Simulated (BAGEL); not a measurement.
# GaNH2ClF (SMILES [NH2][Ga]([F])[Cl]) at HF/3-21G (density fitting with qzvpp-jkfit)

Aim: the vertical singlet–triplet gap of GaNH2ClF at HF/3-21G (density fitting with qzvpp-jkfit), from 2 runs. 

The calculation is run with BAGEL 1.2.2.

5 further runs of the same task are left out: 2 that didn't finish, 3 set aside as unsound or not needed. Runs told in other sessions of the task aren't counted.

### Step 1. The system as given

The species is GaNH2ClF (6 atoms), meant as a singlet with charge 0. As SMILES, `[NH2][Ga]([F])[Cl]`. Geometry: relaxed at PBE0-D4/def2-TZVP.

Bond lengths: N1–Ga2 1.791 Å, Ga2–F3 1.743 Å, Ga2–Cl4 2.117 Å, N1–H5 1.005 Å, N1–H6 1.005 Å. Angles: N1–Ga2–F3 119.0°, N1–Ga2–Cl4 124.0°, F3–Ga2–Cl4 116.9°, Ga2–N1–H5 121.8°, Ga2–N1–H6 122.2°, H5–N1–H6 113.3°.

### Step 2. A single-point energy at HF/3-21G (density fitting with qzvpp-jkfit)

File hf.json:

```json
{ "bagel" : [

{
  "title" : "molecule",
  "basis" : "3-21g",
  "df_basis" : "qzvpp-jkfit",
  "angstrom" : true,
  "geometry" : [
    { "atom" : "N", "xyz" : [   -0.193400,    1.027000,   -0.045900 ] },
    { "atom" : "Ga", "xyz" : [    0.233000,   -0.711000,    0.012900 ] },
    { "atom" : "F", "xyz" : [    1.569300,   -1.221300,    1.009300 ] },
    { "atom" : "Cl", "xyz" : [   -0.740100,   -2.208600,   -1.123700 ] },
    { "atom" : "H", "xyz" : [    0.201900,    1.691500,    0.596800 ] },
    { "atom" : "H", "xyz" : [   -1.028600,    1.358600,   -0.495600 ] }
  ]
},
{ "title" : "hf" },
{ "title" : "print", "file" : "orbitals.molden", "orbitals" : true }

]}
```

The run is started by

```bash
$ BAGEL_NUM_THREADS=1 BAGEL hf.json > hf.out
```

Output:

```text
* using 1 threads per process

  ===============================================================
  ===============================================================

  *** Geometry ***

  { "atom" : "N", "xyz" : [     -0.365473,      1.940749,     -0.086738 ] },
  { "atom" : "Ga", "xyz" : [      0.440306,     -1.343595,      0.024377 ] },
  { "atom" : "F", "xyz" : [      2.965547,     -2.307923,      1.907301 ] },
  { "atom" : "Cl", "xyz" : [     -1.398586,     -4.173649,     -2.123485 ] },
  { "atom" : "H", "xyz" : [      0.381536,      3.196472,      1.127789 ] },
  { "atom" : "H", "xyz" : [     -1.943772,      2.567382,     -0.936548 ] },

  Number of auxiliary basis functions:      584

  Since a DF basis is specified, we compute 2- and 3-index integrals:
    o Being stored without compression. Storage requirement is 0.015 GB

  Number of basis functions:       57
  Number of electrons      :       66

    * METHOD: MOLECULE                             0.30

  *** RHF ***

  === Nuclear Repulsion ===
   362.4606926516

      * DIIS with orbital gradients will be used.

  === RHF iteration (3-21g) ===
      0      -2525.32871803          0.02714997           0.10
      1      -2525.46432210          0.01540329           0.09
      2      -2525.51670574          0.00095444           0.09
      3      -2525.51724823          0.00030801           0.09
      4      -2525.51730328          0.00010175           0.09
      5      -2525.51731014          0.00003717           0.09
      6      -2525.51731110          0.00001512           0.10
      7      -2525.51731127          0.00000276           0.09
      8      -2525.51731128          0.00000127           0.10
      9      -2525.51731128          0.00000035           0.09
     10      -2525.51731128          0.00000012           0.09
     11      -2525.51731128          0.00000005           0.09
     12      -2525.51731128          0.00000002           0.09
     13      -2525.51731128          0.00000001           0.09
    * SCF iteration converged.

    * Permanent dipole moment:
           (    0.457353,    -1.374636,    -0.247076) a.u.

    * METHOD: HF                                   1.55

    * METHOD: PRINT                                0.01

  ===============================================================
```

Wall time 2 s (1 thread of Arm Neoverse V1, shared host); peak memory 0.11 GiB.

### Step 3. The triplet

File input.json:

```json
{ "bagel" : [

{
  "title" : "molecule",
  "basis" : "3-21g",
  "df_basis" : "qzvpp-jkfit",
  "angstrom" : true,
  "geometry" : [
    { "atom" : "N", "xyz" : [   -0.193400,    1.027000,   -0.045900 ] },
    { "atom" : "Ga", "xyz" : [    0.233000,   -0.711000,    0.012900 ] },
    { "atom" : "F", "xyz" : [    1.569300,   -1.221300,    1.009300 ] },
    { "atom" : "Cl", "xyz" : [   -0.740100,   -2.208600,   -1.123700 ] },
    { "atom" : "H", "xyz" : [    0.201900,    1.691500,    0.596800 ] },
    { "atom" : "H", "xyz" : [   -1.028600,    1.358600,   -0.495600 ] }
  ]
},
{
  "title" : "uhf",
  "charge" : 0,
  "nopen" : 2
},
{
  "title" : "print",
  "file" : "orbitals.molden",
  "orbitals" : true
}

]}
```

The run is started by

```bash
$ BAGEL_NUM_THREADS=1 BAGEL input.json > input.out
```

Output:

```text
* using 1 threads per process

  ===============================================================
  ===============================================================

  *** Geometry ***

  { "atom" : "N", "xyz" : [     -0.365473,      1.940749,     -0.086738 ] },
  { "atom" : "Ga", "xyz" : [      0.440306,     -1.343595,      0.024377 ] },
  { "atom" : "F", "xyz" : [      2.965547,     -2.307923,      1.907301 ] },
  { "atom" : "Cl", "xyz" : [     -1.398586,     -4.173649,     -2.123485 ] },
  { "atom" : "H", "xyz" : [      0.381536,      3.196472,      1.127789 ] },
  { "atom" : "H", "xyz" : [     -1.943772,      2.567382,     -0.936548 ] },

  Number of auxiliary basis functions:      584

  Since a DF basis is specified, we compute 2- and 3-index integrals:
    o Being stored without compression. Storage requirement is 0.015 GB

  Number of basis functions:       57
  Number of electrons      :       66

    * METHOD: MOLECULE                             0.31

  *** Open-shell HF ***

  === Nuclear Repulsion ===
   362.4606926516

      * DIIS with orbital gradients will be used.

  === UHF iteration (3-21g) ===
      0      -2525.16594624          0.04238367           0.19
      1      -2525.28331139          0.02885553           0.19
      2      -2525.31730295          0.01811036           0.19
      3      -2525.33763061          0.00092703           0.19
      4      -2525.33855966          0.00052373           0.19
      5      -2525.33901505          0.00036760           0.19
      6      -2525.33939102          0.00029810           0.19
      7      -2525.33967539          0.00026425           0.19
      8      -2525.34010322          0.00019939           0.18
      9      -2525.34033461          0.00012803           0.19
     10      -2525.34042995          0.00006716           0.19
     11      -2525.34043231          0.00005349           0.19
     12      -2525.34044293          0.00002627           0.19
     13      -2525.34044346          0.00001429           0.19
     14      -2525.34044367          0.00000512           0.19
     15      -2525.34044369          0.00000292           0.19
     16      -2525.34044372          0.00000134           0.19
     17      -2525.34044372          0.00000087           0.19
     18      -2525.34044373          0.00000038           0.19
     19      -2525.34044373          0.00000016           0.19
     20      -2525.34044373          0.00000007           0.19
     21      -2525.34044373          0.00000004           0.19
     22      -2525.34044373          0.00000002           0.19
     23      -2525.34044373          0.00000001           0.19
     24      -2525.34044373          0.00000001           0.19
    * SCF iteration converged.

    * S^2 (UHF) is 2.0100

    * Permanent dipole moment:
           (    0.000130,    -3.336599,     0.443490) a.u.

    * METHOD: UHF                                  4.96

    * METHOD: PRINT                                0.01

  ===============================================================
```

It took 5.7 s on 1 thread of Arm Neoverse V1, shared host; peak memory 0.11 GiB.

### Step 4. Results

At HF/3-21G (density fitting with qzvpp-jkfit):

| quantity | value |
| --- | --- |
| singlet: total energy | -2525.51731 Eh |
| singlet: dipole moment | 3.74 D |
| singlet: HOMO energy | -11.52 eV |
| singlet: LUMO energy | 2.23 eV |
| singlet: HOMO–LUMO gap | 13.74 eV |
| triplet: total energy | -2525.34044 Eh |
| triplet: dipole moment | 8.56 D |
| triplet: ⟨S²⟩ | 2.010 |
| vertical energy of the triplet above the singlet | 4.813 eV |

What this shows: At this shape the triplet lies 4.81 eV (464 kJ/mol) above the singlet.
